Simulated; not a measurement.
# HCl: the cost of one run

Method: DFT PBEsol, scalar-relativistic, plane waves, PAW.

## (1) The system as given

It takes space group Fm-3m (No. 225, cubic). The conventional cell has a = 4.443 Å, b = 4.443 Å, c = 4.443 Å, α = 90.00°, β = 90.00°, γ = 90.00°. H (site symmetry m-3m) is surrounded by 6 Cl at 2.22 Å. Cl (site symmetry m-3m) is surrounded by 6 H at 2.22 Å.

Coordinates:

```xyz
2
Lattice="0.0000 2.2216 2.2216 2.2216 0.0000 2.2216 2.2216 2.2216 0.0000" Properties=species:S:1:pos:R:3 pbc="T T T"
H     0.0000    0.0000    0.0000
Cl    2.2216    2.2216    2.2216
```

This cell was relaxed beforehand with the same method: volume 10.96 Å³/atom, gap on the mesh none (metal).

## (2) The scan

The energy is mapped over two normal modes frozen in (zone-centre modes of the cell shown).

The axes are (1) amplitude of mode 1 (1219i cm⁻¹), largest displacement: 11 values from −0.60 Å; (2) amplitude of mode 2 (1219i cm⁻¹), largest displacement: 11 values from −0.60 Å.

Nothing else is relaxed (the cell and all other modes fixed). Energies count from the relaxed high-symmetry cell. Points are written as (first, second).

The modes come from a phonon run on the reference cell, made beforehand.

Displacement patterns for an amplitude of 1 (Å):

```
atom      x1     y1     z1     x2      y2     z2
  H1   1.000  0.000  0.000  0.000   1.000  0.000
 Cl2  -0.028  0.000  0.000  0.000  -0.028  0.000
```

## (3) Grid point (−0.48 Å, −0.48 Å)

Input file input.yaml:

```yaml
crystal:
  lattice:
    - [0.0, 2.2215638691, 2.2215638691]
    - [2.2215638691, 0.0, 2.2215638691]
    - [2.2215638691, 2.2215638691, 0.0]
  atoms:
    - { symbol: H, position: [0.0, 0.0, -0.2160640109] }
    - { symbol: Cl, position: [0.5, 0.5, 0.5061436537] }
basis:
  ecutwfc: 520.0
kpoints:
  mp_grid: { grid: [18, 18, 18] }
hamiltonian:
  xc: pbesol
scf:
  occupations: { method: fermi_dirac, width: 0.05 }
output:
  forces: true
  stress: true
  eigenvalues: true
```

Run with:

```sh
$ dft run input.yaml --threads 1 --pin off --max-ram 2048MiB --backend cpu --events-out ev --progress --plain --runs-dir out
```

Q: Estimate wall time and peak memory on 1 thread of Arm Neoverse V2, shared host.

About 13 s, with a peak of 0.57 GiB.
